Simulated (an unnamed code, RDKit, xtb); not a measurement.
**C3H11NSi2: ranking a sample of isomers**

A sample of isomers of C3H11NSi2 is drawn. Aim: find which of them has the lowest free energy at 298.15 K, then its properties. The sample is small against all isomers, and the most stable one of this formula need not be in it.

Plan: many cheap relaxations first (GFN2-xTB), then density-functional screening, relaxation at PBE-D3(BJ)/def2-SVP, vibrations (at GFN2-xTB) and a final energy. The numbers are computed, not measured.

## Step 1: Drawing up candidates

Isomers were taken from a list of plausible structures; this is a sample, not all of them. That gives 14 candidates.

```
label                    SMILES     spin
 c034       [SiH3]CC/C=N/[SiH3]  singlet
 c156         C=CC[SiH2][SiH2]N  singlet
 c216        [SiH3]N[SiH2]C1CC1  singlet
 c280        [SiH3]N1CCC[SiH2]1  singlet
 c390        [SiH3][SiH2]NC1CC1  singlet
 c410       C=C(C)[SiH2]N[SiH3]  singlet
 c576        C[Si]1(C)NC[SiH2]1  singlet
 c579         [SiH3]NC[SiH]1CC1  singlet
 c735  C[C@@]1([SiH3])CN[SiH2]1  singlet
 c742        CNC1[SiH2]C[SiH2]1  singlet
 c777     C=C(C)[Si@H](N)[SiH3]  singlet
 c831      [SiH3]N([SiH3])C1CC1  singlet
 c844        CN1[SiH2]CC[SiH2]1  singlet
 c999       C[Si@H]([SiH3])CC=N  singlet
```

Candidates are built by distance geometry, with a force field where one applies, in up to four conformers (letters a to d).

## Step 2: First filter: tight binding

All 40 starts are relaxed the same way. One of them, c216c (taken from a list of plausible isomers, embedded by distance geometry and MMFF94), in full:

start.xyz

```xyz
17
c216c
C      1.897661    -0.606818    -0.402286
C      1.688859    -1.861146     0.420136
C      1.553687    -0.539435     1.051971
N      0.803957     1.454767    -2.161377
Si     0.019563     2.492568    -1.121362
Si     0.663792    -0.131829    -1.740387
H      0.206411     3.798008    -1.627278
H      0.674362     2.396339     0.194737
H     -1.420402     2.164813    -1.031055
H      1.747991     1.701034    -2.301112
H     -0.723573    -0.505352    -1.308128
H      0.964099    -1.022837    -2.944426
H      2.921667    -0.372530    -0.668058
H      0.807373    -2.440037     0.262414
H      2.591691    -2.421077     0.683172
H      0.505983    -0.211957     1.317115
H      2.312531    -0.182203     1.763662
```

The run is started by

```
$ xtb start.xyz --gfn 2 --opt
```

Standard output, shortened:

```text
* xtb version 6.7.1
[...]
          :  # basis functions                  47          :
[...]
          :  # electrons                        36          :
[...]
          :  Hamiltonian                  GFN2-xTB          :
[...]
          :  net charge                          0          :
          :  unpaired electrons                  0          :
[...]
   *** convergence criteria satisfied after 13 iterations ***
[...]
   *** GEOMETRY OPTIMIZATION CONVERGED AFTER 55 ITERATIONS ***
[...]
   *** convergence criteria satisfied after 3 iterations ***
[...]
         ::                     SUMMARY                     ::
         :::::::::::::::::::::::::::::::::::::::::::::::::::::
         :: total energy             -18.429550904156 Eh    ::
         :: gradient norm              0.000386033696 Eh/a0 ::
         :: HOMO-LUMO gap              5.168523961453 eV    ::
         ::.................................................::
         :: SCC energy               -18.676842579197 Eh    ::
         :: -> isotropic ES            0.038229537811 Eh    ::
         :: -> anisotropic ES          0.008303346642 Eh    ::
         :: -> anisotropic XC          0.007984419880 Eh    ::
         :: -> dispersion             -0.012639845788 Eh    ::
         :: repulsion energy           0.247291675041 Eh    ::
         :: add. restraining           0.000000000000 Eh    ::
         :: total charge               0.000000000000 e     ::
         :::::::::::::::::::::::::::::::::::::::::::::::::::::
[...]
        18        2.0000           -0.3751867             -10.2093 (HOMO)
        19                         -0.1852469              -5.0408 (LUMO)
[...]
     #   Z          covCN         q      C6AA      α(0)
     1   6          3.757    -0.129    23.029     6.842
     2   6          3.812    -0.063    21.698     6.630
     3   6          3.812    -0.061    21.669     6.626
     4   7          2.500    -0.445    31.702     8.362
     5  14          3.654     0.484    97.877    18.966
     6  14          3.625     0.491    97.997    18.995
     7   1          0.918    -0.112     5.995     3.829
     8   1          0.919    -0.101     5.616     3.706
     9   1          0.917    -0.107     5.803     3.768
    10   1          0.863     0.138     1.482     1.907
    11   1          0.916    -0.100     5.577     3.694
    12   1          0.917    -0.103     5.666     3.723
    13   1          0.925     0.017     2.780     2.607
    14   1          0.926     0.018     2.768     2.602
[...]
     #   Z sym  total        # sym  WBO       # sym  WBO       # sym  WBO
 ---------------------------------------------------------------------------
     1   6      3.926 --    13      0.983     2      0.982     3      0.979
                             6      0.885
     2   6      3.948 --     3      0.992    14      0.986     1      0.982
                            15      0.980
     3   6      3.950 --     2      0.992    16      0.985    17      0.980
                             1      0.979
     4   7      3.282 --     6      1.066     5      1.056    10      0.973
     5  14      3.756 --     4      1.056     8      0.894     9      0.890
                             7      0.890
     6  14      3.750 --     4      1.066     1      0.885    12      0.880
                            11      0.879
     7   1      0.987 --     5      0.890
     8   1      0.990 --     5      0.894
[...]
molecular dipole:
                 x           y           z       tot (Debye)
 q only:       -0.145       0.115      -0.224
   full:       -0.082       0.009      -0.080       0.292
molecular quadrupole (traceless):
[...]
          | TOTAL ENERGY              -18.429550904156 Eh   |
          | GRADIENT NORM               0.000386033696 Eh/α |
          | HOMO-LUMO GAP               5.168523961453 eV   |
           -------------------------------------------------
[...]
```

## Step 3: The minima found

40 of the 40 relaxations converged; 2 ended on a minimum already found. 38 distinct structures remain, the lowest 22 here:

```
label  start              SMILES after     spin  energy (kcal/mol)
c280a  drawn        [SiH3]N1CCC[SiH2]1  singlet                0.0
c844a  drawn        CN1[SiH2]CC[SiH2]1  singlet               10.2
c831a  drawn      [SiH3]N([SiH3])C1CC1  singlet               16.9
c216c  drawn        [SiH3]N[SiH2]C1CC1  singlet               22.4
c216b  drawn        [SiH3]N[SiH2]C1CC1  singlet               22.5
c216a  drawn        [SiH3]N[SiH2]C1CC1  singlet               23.1
c216d  drawn        [SiH3]N[SiH2]C1CC1  singlet               23.1
c410a  drawn       C=C(C)[SiH2]N[SiH3]  singlet               26.5
c410d  drawn       C=C(C)[SiH2]N[SiH3]  singlet               26.7
c410b  drawn       C=C(C)[SiH2]N[SiH3]  singlet               26.9
c410c  drawn       C=C(C)[SiH2]N[SiH3]  singlet               26.9
c034b  drawn       [SiH3]CC/C=N/[SiH3]  singlet               35.1
c034a  drawn       [SiH3]CC/C=N/[SiH3]  singlet               36.0
c034c  drawn       [SiH3]CC/C=N/[SiH3]  singlet               36.2
c735b  drawn  C[C@@]1([SiH3])CN[SiH2]1  singlet               38.1
c390c  drawn        [SiH3][SiH2]NC1CC1  singlet               43.7
c390d  drawn        [SiH3][SiH2]NC1CC1  singlet               44.2
c390a  drawn        [SiH3][SiH2]NC1CC1  singlet               44.6
c390b  drawn        [SiH3][SiH2]NC1CC1  singlet               44.7
c156a  drawn         C=CC[SiH2][SiH2]N  singlet               55.6
c576a  drawn        C[Si]1(C)NC[SiH2]1  singlet               55.7
c777a  drawn     C=C(C)[Si@H](N)[SiH3]  singlet               55.9
```

## Step 4: Second filter: single points

A choice of the minima (the low ones first, few conformers of a pattern, up to a cap) and the lowest that fell apart get a single point at r2SCAN-D4/def2-SVP on the tight-binding geometry, and one at HF/STO-3G for comparison. The lowest singlets are also tried as triplets at the same geometry (label ending in t). Within 30 kcal/mol but not screened, among others: c216a, c216d, c410b, c410c. The first, c280a:

input.yaml

```yaml
crystal:
  periodic: [false, false, false]
  atoms:
    - {symbol: C, position_ang: [-2.051307, -1.149213, 0.198460]}
    - {symbol: C, position_ang: [-1.111406, -1.878363, -0.754030]}
    - {symbol: C, position_ang: [0.133552, -2.257635, 0.044095]}
    - {symbol: "N", position_ang: [-1.264782, -0.201603, 0.973237]}
    - {symbol: Si, position_ang: [-2.066067, 1.132683, 1.722578]}
    - {symbol: Si, position_ang: [0.359195, -0.767677, 1.200060]}
    - {symbol: H, position_ang: [-2.887964, 1.786409, 0.697310]}
    - {symbol: H, position_ang: [-1.001989, 1.996877, 2.221973]}
    - {symbol: H, position_ang: [-2.940747, 0.688488, 2.818316]}
    - {symbol: H, position_ang: [-2.838485, -0.620985, -0.346380]}
    - {symbol: H, position_ang: [-2.538558, -1.871593, 0.866902]}
    - {symbol: H, position_ang: [-0.829213, -1.194199, -1.556600]}
    - {symbol: H, position_ang: [-1.603025, -2.745779, -1.198800]}
    - {symbol: H, position_ang: [-0.053325, -3.166985, 0.615465]}
    - {symbol: H, position_ang: [0.976396, -2.459706, -0.612457]}
    - {symbol: H, position_ang: [0.649794, -1.164062, 2.582682]}
    - {symbol: H, position_ang: [1.315932, 0.233793, 0.724759]}
basis:
  gaussian:
    orbitals: def2-SVP
hamiltonian:
  xc: r2scan
  dispersion: d4
scf:
  lower_state_search: "off"
```

The run is started by

```
$ dft run input.yaml --threads 4 --pin off --max-ram 7830MiB --events-out events.jsonl --progress --plain --runs-dir runs
```

Standard output, shortened:

```text
Warning: RAYON_NUM_THREADS=4 ignored (pool sized by the plan → 4); use --threads N
Functional definition: r2SCAN
  name "r2SCAN"
[...]
1676 factors; their error is unknown
[...]
mean field -20523.74211676 eV, -754.2336112989 hartree, gradient 9.1e-6 eV, S^2 0.000000; 0 other end points of the search recorded, 0 dependent functions left out
reference -20523.74212966 eV, -754.2336117728 hartree; 32, 32 occupied and 115, 115 virtual orbitals, 1676 factors
Total energy: -20523.86195217 eV, -754.2380151690 hartree
Checks for a lower state left out: stability, starts, cluster_reference, orbital_swaps, neighbouring_geometries, increment
```

Run time: 2.3 s. Hardware: 4 threads of Arm Neoverse V1, shared host; peak memory 0.2 GiB.

Relative energies in kcal/mol, each column from its lowest structure that stays in one piece:

```
 label                SMILES     spin  GFN2-xTB  HF/STO-3G  r2SCAN-D4/def2-SVP
 c844a    CN1[SiH2]CC[SiH2]1  singlet      10.2        0.0                 0.0
 c280a    [SiH3]N1CCC[SiH2]1  singlet       0.0        5.1                 5.5
 c410d   C=C(C)[SiH2]N[SiH3]  singlet      26.7       46.7                17.5
 c410a   C=C(C)[SiH2]N[SiH3]  singlet      26.5       47.0                18.4
 c216c    [SiH3]N[SiH2]C1CC1  singlet      22.4       42.2                20.2
 c216b    [SiH3]N[SiH2]C1CC1  singlet      22.5       42.8                21.3
 c831a  [SiH3]N([SiH3])C1CC1  singlet      16.9       53.2                35.8
c410dt   C=C(C)[SiH2]N[SiH3]  triplet         –          –               111.1
c844at    CN1[SiH2]CC[SiH2]1  triplet         –          –               124.5
c280at    [SiH3]N1CCC[SiH2]1  triplet         –          –               129.8
```

Measured from c844a, GFN2-xTB misplaces c831a by 29 kcal/mol against r2SCAN-D4/def2-SVP, so minima dropped on its energies alone could hide the lowest isomer.

## Step 5: Refinement at PBE-D3(BJ)/def2-SVP

3 candidates are relaxed at PBE-D3(BJ)/def2-SVP (chosen among the lowest in one piece). The first, c844a:

input.yaml

```yaml
crystal:
  periodic: [false, false, false]
  atoms:
    - {symbol: C, position_ang: [-1.411123, 1.257336, -0.785812]}
    - {symbol: C, position_ang: [0.934812, -2.142657, -0.683636]}
    - {symbol: C, position_ang: [0.716640, -2.007552, -2.194631]}
    - {symbol: "N", position_ang: [-0.605039, 0.084475, -1.012071]}
    - {symbol: Si, position_ang: [-0.385888, -1.119115, 0.218157]}
    - {symbol: Si, position_ang: [0.057232, -0.267744, -2.576744]}
    - {symbol: H, position_ang: [-2.467931, 1.061445, -0.991153]}
    - {symbol: H, position_ang: [-1.323527, 1.581084, 0.250983]}
    - {symbol: H, position_ang: [-1.085690, 2.069724, -1.434896]}
    - {symbol: H, position_ang: [0.083230, -0.478523, 1.451914]}
    - {symbol: H, position_ang: [-1.620229, -1.872010, 0.492162]}
    - {symbol: H, position_ang: [0.931587, -3.190316, -0.383029]}
    - {symbol: H, position_ang: [1.921154, -1.753308, -0.428505]}
    - {symbol: H, position_ang: [-0.021822, -2.743767, -2.515850]}
    - {symbol: H, position_ang: [1.631360, -2.235784, -2.741500]}
    - {symbol: H, position_ang: [1.091864, 0.720595, -2.912995]}
    - {symbol: H, position_ang: [-0.977121, -0.267026, -3.620590]}
basis:
  gaussian: {orbitals: def2-SVP}
hamiltonian: {xc: pbe, dispersion: d3bj}
scf: {lower_state_search: off}
relax: {f_tol: 0.006}
```

The run is started by

```
$ dft run input.yaml --threads 4 --pin off --max-ram 7830MiB --events-out events.jsonl --progress --plain --runs-dir runs
```

Standard output, shortened:

```text
Warning: RAYON_NUM_THREADS=4 ignored (pool sized by the plan → 4); use --threads N
[...]
Functional definition: PBE
  name "PBE"
[...]
1676 factors; their error is unknown
[...]
mean field -20513.35191093 eV, -753.8517782775 hartree, gradient 7.9e-6 eV, S^2 0.000000; 0 other end points of the search recorded, 0 dependent functions left out
[...]
reference -20513.35195342 eV, -753.8517798388 hartree; 32, 32 occupied and 115, 115 virtual orbitals, 1676 factors
relax step   1: F+E_penalty+E_count = -20513.82222056 eV  Δ(F+E_penalty+E_count) = +0.000e0 eV  max|allowed force component| = 7.654e-1 eV/Å  Δτ_max = 0.0000 Å  (19 SCF iters, accepted)
[...]
relax step   3: F+E_penalty+E_count = -20514.02330260 eV  Δ(F+E_penalty+E_count) = -1.657e-2 eV  max|allowed force component| = 1.196e-1 eV/Å  Δτ_max = 0.0309 Å  (21 SCF iters, accepted)
[...]
Atom 8 at    -1.050148     2.167445    -1.357694 Å, force    -0.001574    -0.001326     0.001399 eV/Å
Atom 9 at     0.073747    -0.524359     1.509030 Å, force     0.001036     0.000264     0.000105 eV/Å
Atom 10 at    -1.598928    -1.971965     0.512568 Å, force     0.000415    -0.001108    -0.000334 eV/Å
Atom 11 at     1.031707    -3.200797    -0.332417 Å, force     0.000027    -0.000229     0.000163 eV/Å
Atom 12 at     1.954301    -1.680178    -0.427319 Å, force    -0.000083    -0.000092     0.000076 eV/Å
Atom 13 at    -0.092487    -2.757284    -2.500754 Å, force     0.000030     0.000358     0.000061 eV/Å
Atom 14 at     1.600765    -2.308969    -2.808713 Å, force     0.000072     0.000038     0.000213 eV/Å
Atom 15 at     1.147570     0.689870    -2.955260 Å, force     0.000132     0.000032     0.000007 eV/Å
Atom 16 at    -0.948431    -0.274581    -3.697356 Å, force     0.000315     0.000324    -0.000220 eV/Å
Dipole moment:     0.045809    -0.038182    -0.003391 e Å
Checks for a lower state left out: stability, starts, cluster_reference, orbital_swaps, neighbouring_geometries, increment
```

Wall time 15 s (4 threads of Arm Neoverse V1, shared host); peak memory 0.2 GiB.

Energy change by step (eV): 0.0000, -0.1845, -0.2011, -0.2021, -0.2029, -0.2031, -0.2031, -0.2032, -0.2032, -0.2032.

After the run. Some bond lengths: C2–C3 1.551 Å, C1–N4 1.459 Å, C2–Si5 1.901 Å, N4–Si5 1.762 Å, C3–Si6 1.904 Å, N4–Si6 1.763 Å, C1–H7 1.115 Å, C1–H8 1.111 Å, C1–H9 1.112 Å, Si5–H10 1.510 Å, Si5–H11 1.514 Å, C2–H12 1.110 Å, C2–H13 1.111 Å, C3–H14 1.112 Å, C3–H15 1.110 Å, Si6–H16 1.513 Å. Some angles: C2–C3–Si6 108.1°, C3–C2–Si5 107.4°, C1–N4–Si5 123.8°, C1–N4–Si6 123.1°, Si5–N4–Si6 113.0°, C2–Si5–N4 99.5°, C3–Si6–N4 99.8°, C2–C3–H14 110.2°, C2–C3–H15 112.3°, Si6–C3–H14 107.1°.

## Step 6: Ranking at PBE-D3(BJ)/def2-SVP

```
label     spin  r2SCAN-D4/def2-SVP (kcal/mol)  PBE-D3(BJ)/def2-SVP, relaxed (kcal/mol)  time
c844a  singlet                            0.0                                      0.0  15 s
c280a  singlet                            5.5                                      5.5  13 s
c410d  singlet                           17.5                                     17.3  45 s
```

c844a: Some bond lengths: C2–C3 1.551 Å, C1–N4 1.459 Å, C2–Si5 1.901 Å, N4–Si5 1.762 Å, C3–Si6 1.904 Å, N4–Si6 1.763 Å, C1–H7 1.115 Å, C1–H8 1.111 Å, C1–H9 1.112 Å, Si5–H10 1.510 Å, Si5–H11 1.514 Å, C2–H12 1.110 Å, C2–H13 1.111 Å, C3–H14 1.112 Å, C3–H15 1.110 Å, Si6–H16 1.513 Å. Some angles: C2–C3–Si6 108.1°, C3–C2–Si5 107.4°, C1–N4–Si5 123.8°, C1–N4–Si6 123.1°, Si5–N4–Si6 113.0°, C2–Si5–N4 99.5°, C3–Si6–N4 99.8°, C2–C3–H14 110.2°, C2–C3–H15 112.3°, Si6–C3–H14 107.1°.

c280a: Some bond lengths: C1–C2 1.539 Å, C2–C3 1.544 Å, C1–N4 1.476 Å, N4–Si5 1.749 Å, C3–Si6 1.902 Å, N4–Si6 1.770 Å, Si5–H7 1.509 Å, Si5–H8 1.504 Å, Si5–H9 1.511 Å, C1–H10 1.113 Å, C1–H11 1.118 Å, C2–H12 1.111 Å, C2–H13 1.110 Å, C3–H14 1.111 Å, C3–H15 1.108 Å, Si6–H16 1.509 Å. Some angles: C1–C2–C3 108.3°, C2–C1–N4 108.0°, C2–C3–Si6 102.2°, C1–N4–Si5 121.3°, C1–N4–Si6 110.9°, Si5–N4–Si6 127.6°, C3–Si6–N4 94.4°, C1–C2–H12 108.6°, C1–C2–H13 110.8°, C3–C2–H12 109.5°.

c410d: Bond lengths: C1–C2 1.351 Å, C2–C3 1.508 Å, C2–Si5 1.891 Å, N4–Si5 1.755 Å, N4–Si6 1.753 Å, C1–H7 1.106 Å, C1–H8 1.103 Å, C3–H9 1.112 Å, C3–H10 1.109 Å, C3–H11 1.112 Å, Si5–H12 1.509 Å, Si5–H13 1.507 Å, N4–H14 1.025 Å, Si6–H15 1.510 Å, Si6–H16 1.507 Å, Si6–H17 1.502 Å. Some angles: C1–C2–C3 122.9°, C1–C2–Si5 119.0°, C3–C2–Si5 118.1°, C2–Si5–N4 113.3°, Si5–N4–Si6 128.1°, C2–C1–H7 121.8°, C2–C1–H8 121.3°, C2–C3–H9 111.3°, C2–C3–H10 112.1°, C2–C3–H11 111.3°.

## Step 7: Vibrations and thermal terms

The lowest few in one piece go on as finalists. In this search the thermal terms come from GFN2-xTB at its own nearest minimum. The first, c844a:

start.xyz

```xyz
17
c844a
C     -1.443332     1.303653    -0.777961
C      0.977962    -2.147632    -0.679448
C      0.707906    -2.045440    -2.203479
N     -0.650343     0.101750    -1.011940
Si    -0.371331    -1.141329     0.205005
Si     0.062683    -0.292997    -2.574872
H     -2.514736     1.178243    -1.060114
H     -1.417396     1.601427     0.292527
H     -1.050148     2.167445    -1.357694
H      0.073747    -0.524359     1.509030
H     -1.598928    -1.971965     0.512568
H      1.031707    -3.200797    -0.332417
H      1.954301    -1.680178    -0.427319
H     -0.092487    -2.757284    -2.500754
H      1.600765    -2.308969    -2.808713
H      1.147570     0.689870    -2.955260
H     -0.948431    -0.274581    -3.697356
```

The run is started by

```
$ xtb start.xyz --gfn 2 --ohess tight
```

Standard output, shortened:

```text
* xtb version 6.7.1
[...]
          :  # basis functions                  47          :
[...]
          :  # electrons                        36          :
[...]
          :  Hamiltonian                  GFN2-xTB          :
[...]
          :  net charge                          0          :
          :  unpaired electrons                  0          :
[...]
   *** convergence criteria satisfied after 13 iterations ***
[...]
   *** GEOMETRY OPTIMIZATION CONVERGED AFTER 11 ITERATIONS ***
[...]
   *** convergence criteria satisfied after 3 iterations ***
[...]
         ::                     SUMMARY                     ::
         :::::::::::::::::::::::::::::::::::::::::::::::::::::
         :: total energy             -18.448934790194 Eh    ::
         :: gradient norm              0.000083957273 Eh/a0 ::
         :: HOMO-LUMO gap              4.715790876014 eV    ::
         ::.................................................::
         :: SCC energy               -18.679811229603 Eh    ::
         :: -> isotropic ES            0.039550278237 Eh    ::
         :: -> anisotropic ES          0.007765577051 Eh    ::
         :: -> anisotropic XC          0.004562169082 Eh    ::
         :: -> dispersion             -0.013397252644 Eh    ::
         :: repulsion energy           0.230876439409 Eh    ::
         :: add. restraining           0.000000000000 Eh    ::
         :: total charge               0.000000000000 e     ::
         :::::::::::::::::::::::::::::::::::::::::::::::::::::
[...]
        18        2.0000           -0.3583964              -9.7525 (HOMO)
        19                         -0.1850940              -5.0367 (LUMO)
[...]
molecular dipole:
                 x           y           z       tot (Debye)
 q only:       -0.171       0.192       0.029
   full:       -0.082       0.036      -0.004       0.227
molecular quadrupole (traceless):
[...]
          | TOTAL ENERGY              -18.448934790201 Eh   |
          | TOTAL ENTHALPY            -18.308441234325 Eh   |
          | TOTAL FREE ENERGY         -18.351293567946 Eh   |
          | GRADIENT NORM               0.000083751586 Eh/α |
[...]
```

Hardware: 4 threads of Arm Neoverse V1, shared host.

## Step 8: Thermal terms of the finalists

As xtb prints them, at 298.15 K, with its own treatment of low modes:

```
label               SMILES     spin  lowest mode (cm⁻¹)  zero-point (kcal/mol)  G − E (kcal/mol)
c844a   CN1[SiH2]CC[SiH2]1  singlet                  74                   82.0              61.3
c280a   [SiH3]N1CCC[SiH2]1  singlet                  73                   81.1              60.6
c410d  C=C(C)[SiH2]N[SiH3]  singlet                 28i                   78.3              56.8
```

c410d keeps an imaginary mode, a small one that points to a nearly free motion; the harmonic terms are rough for it.

(Continued in part 2 of 2.)
